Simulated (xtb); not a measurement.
# GFN2-xTB run of C3H6GeN (SMILES N=C/C=[C]\[GeH3])

What is the vertical ionisation energy of C3H6GeN at GFN2-xTB? 

The results are computed with xtb 6.7.1.

14 further runs of the same task are left out: 14 set aside as unsound or not needed.

**1. The system as given**

The species is C3H6GeN (11 atoms), meant as a doublet with charge 0. SMILES: `N=C/C=[C]\[GeH3]`. Geometry: a GFN2-xTB relaxation, a rough one for these elements and not checked as a minimum. This is one conformer, not always the lowest.

Bond lengths: N1–C2 1.263 Å, C2–C3 1.460 Å, C3–C4 1.313 Å, C4–Ge5 1.918 Å, N1–H6 1.016 Å, C2–H7 1.096 Å, C3–H8 1.083 Å, Ge5–H9 1.488 Å, Ge5–H10 1.506 Å, Ge5–H11 1.488 Å. Some angles: N1–C2–C3 119.7°, C2–C3–C4 119.8°, C3–C4–Ge5 129.2°, N1–C2–H7 124.5°, C3–C2–H7 115.9°, C2–N1–H6 115.8°, C2–C3–H8 116.5°, C4–C3–H8 123.7°, C4–Ge5–H9 110.5°, C4–Ge5–H10 107.1°.

**2. Energy and forces at GFN2-xTB**

Input file xcontrol:

```
$chrg 0
$spin 1
$end
```

Input file input.xyz:

```xyz
11

N     -1.36239000     0.00617000    -0.20850000
C     -0.96435000    -1.15577000     0.08777000
C      0.45214000    -1.38769000     0.35594000
C      1.30162000    -0.38967000     0.28174000
Ge     0.97592000     1.45065000    -0.14736000
H     -2.35853000     0.10119000    -0.38381000
H     -1.61498000    -2.03402000     0.16246000
H      0.73598000    -2.40196000     0.60905000
H      0.08401000     2.07329000     0.86828000
H      2.30367000     2.15947000    -0.09312000
H      0.44692000     1.57835000    -1.53244000
```

On the command line:

```
$ xtb input.xyz --grad --json --input xcontrol | tee out.txt
```

What it wrote:

```text
* xtb version 6.7.1
[...]
          :  # basis functions                  32          :
[...]
          :  # electrons                        27          :
[...]
          :  Hamiltonian                  GFN2-xTB          :
[...]
          :  net charge                          0          :
          :  unpaired electrons                  1          :
[...]
   *** convergence criteria satisfied after 13 iterations ***
[...]
         ::                     SUMMARY                     ::
         :::::::::::::::::::::::::::::::::::::::::::::::::::::
         :: total energy             -14.167744739410 Eh    ::
         :: gradient norm              0.000502996586 Eh/a0 ::
         :: HOMO-LUMO gap              1.449854325376 eV    ::
         ::.................................................::
         :: SCC energy               -14.369994727270 Eh    ::
         :: -> isotropic ES            0.005667219722 Eh    ::
         :: -> anisotropic ES          0.002960729153 Eh    ::
         :: -> anisotropic XC          0.014209184462 Eh    ::
         :: -> dispersion             -0.007034927684 Eh    ::
         :: repulsion energy           0.202249987860 Eh    ::
         :: add. restraining           0.000000000000 Eh    ::
         :: total charge               0.000000000000 e     ::
         :::::::::::::::::::::::::::::::::::::::::::::::::::::
[...]
        14        1.0000           -0.3351104              -9.1188 (HOMO)
        15                         -0.2818292              -7.6690 (LUMO)
[...]
     #   Z          covCN         q      C6AA      α(0)
     1   7 N        1.833    -0.272    27.917     7.830
     2   6 C        2.830     0.101    25.745     8.314
     3   6 C        2.914    -0.037    28.908     8.817
     4   6 C        1.892    -0.076    33.187     9.304
     5  32 Ge       3.781     0.094   169.824    23.390
     6   1 H        0.860     0.151     1.396     1.851
     7   1 H        0.924     0.016     2.802     2.618
     8   1 H        0.925     0.050     2.325     2.385
     9   1 H        0.940     0.003     3.002     2.709
    10   1 H        0.937    -0.033     3.700     3.008
    11   1 H        0.940     0.003     3.003     2.709
[...]
     #   Z sym  total        # sym  WBO       # sym  WBO       # sym  WBO
 ---------------------------------------------------------------------------
     1   7 N    3.183 --     2 C    1.863     6 H    0.949     5 Ge   0.189
                             4 C    0.117
     2   6 C    3.962 --     1 N    1.863     3 C    1.064     7 H    0.945
     3   6 C    3.987 --     4 C    1.909     2 C    1.064     8 H    0.940
     4   6 C    3.266 --     3 C    1.909     5 Ge   0.973     1 N    0.117
     5  32 Ge   3.737 --     4 C    0.973    10 H    0.859     9 H    0.838
                            11 H    0.838     1 N    0.189
     6   1 H    0.977 --     1 N    0.949
     7   1 H    1.000 --     2 C    0.945
     8   1 H    0.997 --     3 C    0.940
     9   1 H    0.999 --     5 Ge   0.838
    10   1 H    0.999 --     5 Ge   0.859
    11   1 H    0.999 --     5 Ge   0.838
[...]
molecular dipole:
                 x           y           z       tot (Debye)
 q only:       -0.319      -0.185      -0.013
   full:       -0.817      -0.736       0.022       2.795
molecular quadrupole (traceless):
[...]
          | TOTAL ENERGY              -14.167744739410 Eh   |
          | GRADIENT NORM               0.000502996586 Eh/α |
          | HOMO-LUMO GAP               1.449854325376 eV   |
           -------------------------------------------------
[...]
```

Standard error:

```text
normal termination of xtb
```

It took 0.026 s on 1 thread of Intel Xeon 6975P-C (Granite Rapids), shared host.

**3. The singlet cation at the same level**

Input file input.inp:

```
$chrg 1
$spin 0
$end
```

Input file coord:

```
$coord angs
    -1.3623900     0.0061700    -0.2085000  N
    -0.9643500    -1.1557700     0.0877700  C
     0.4521400    -1.3876900     0.3559400  C
     1.3016200    -0.3896700     0.2817400  C
     0.9759200     1.4506500    -0.1473600  Ge
    -2.3585300     0.1011900    -0.3838100  H
    -1.6149800    -2.0340200     0.1624600  H
     0.7359800    -2.4019600     0.6090500  H
     0.0840100     2.0732900     0.8682800  H
     2.3036700     2.1594700    -0.0931200  H
     0.4469200     1.5783500    -1.5324400  H
$end
```

On the command line:

```
$ xtb coord --gfn 2 --json --input input.inp --grad > run.log 2> xtb.err
```

What it wrote, cut to the lines that bear on the results:

```text
* xtb version 6.7.1
[...]
          :  # basis functions                  32          :
[...]
          :  # electrons                        26          :
[...]
          :  Hamiltonian                  GFN2-xTB          :
[...]
          :  net charge                          1          :
          :  unpaired electrons                  0          :
[...]
   *** convergence criteria satisfied after 17 iterations ***
[...]
         ::                     SUMMARY                     ::
         :::::::::::::::::::::::::::::::::::::::::::::::::::::
         :: total energy             -13.712485058094 Eh    ::
         :: gradient norm              0.086100037911 Eh/a0 ::
         :: HOMO-LUMO gap              0.750049094302 eV    ::
         ::.................................................::
         :: SCC energy               -13.914735045954 Eh    ::
         :: -> isotropic ES            0.095760004044 Eh    ::
         :: -> anisotropic ES         -0.014142525815 Eh    ::
         :: -> anisotropic XC          0.017977844205 Eh    ::
         :: -> dispersion             -0.005819520517 Eh    ::
         :: repulsion energy           0.202249987860 Eh    ::
         :: add. restraining           0.000000000000 Eh    ::
         :: total charge               1.000000000000 e     ::
         :::::::::::::::::::::::::::::::::::::::::::::::::::::
[...]
        13        2.0000           -0.5964237             -16.2295 (HOMO)
        14        0.0000           -0.5688599             -15.4795 (LUMO)
[...]
molecular dipole:
                 x           y           z       tot (Debye)
 q only:        0.073       0.109      -0.013
   full:       -0.013      -0.464       0.090       1.203
molecular quadrupole (traceless):
[...]
          | TOTAL ENERGY              -13.712485058094 Eh   |
          | GRADIENT NORM               0.086100037911 Eh/α |
          | HOMO-LUMO GAP               0.750049094302 eV   |
           -------------------------------------------------
[...]
```

Standard error:

```text
normal termination of xtb
```

It took 0.026 s on 1 thread of Intel Xeon 6975P-C (Granite Rapids), shared host.

**4. Summary of results**

Level: GFN2-xTB.

| quantity | value |
| --- | --- |
| doublet C3H6GeN: total energy | -14.16774 Eh |
| doublet C3H6GeN: dipole moment | 2.79 D |
| doublet C3H6GeN: HOMO energy (partly filled) | -9.12 eV |
| doublet C3H6GeN: LUMO energy | -7.67 eV |
| doublet C3H6GeN: dispersion energy | -18.47 kJ/mol |
| doublet C3H6GeN: largest force on an atom | 0.018 eV/Å |
| doublet C3H6GeN: mean polarisability (D4 model) | 72.9 bohr³ |
| singlet cation: total energy | -13.71249 Eh |
| singlet cation: HOMO energy | -16.23 eV |
| singlet cation: LUMO energy | -15.48 eV |
| singlet cation: HOMO–LUMO gap | 0.75 eV |
| singlet cation: dispersion energy | -15.28 kJ/mol |
| singlet cation: largest force on an atom | 2.731 eV/Å |
| singlet cation: mean polarisability (D4 model) | 67.8 bohr³ |
| vertical ionisation energy (to the singlet cation) | 12.388 eV |

**Reading.** The vertical ionisation energy comes to 12.39 eV (1195 kJ/mol). Only the singlet of the ionised species was computed; a triplet could lie lower. xTB total energies overstate such differences by several eV unless an empirical shift is taken off; none is applied here. Mulliken charges (singlet cation) run from -0.20 on N1 to +0.23 on H6.
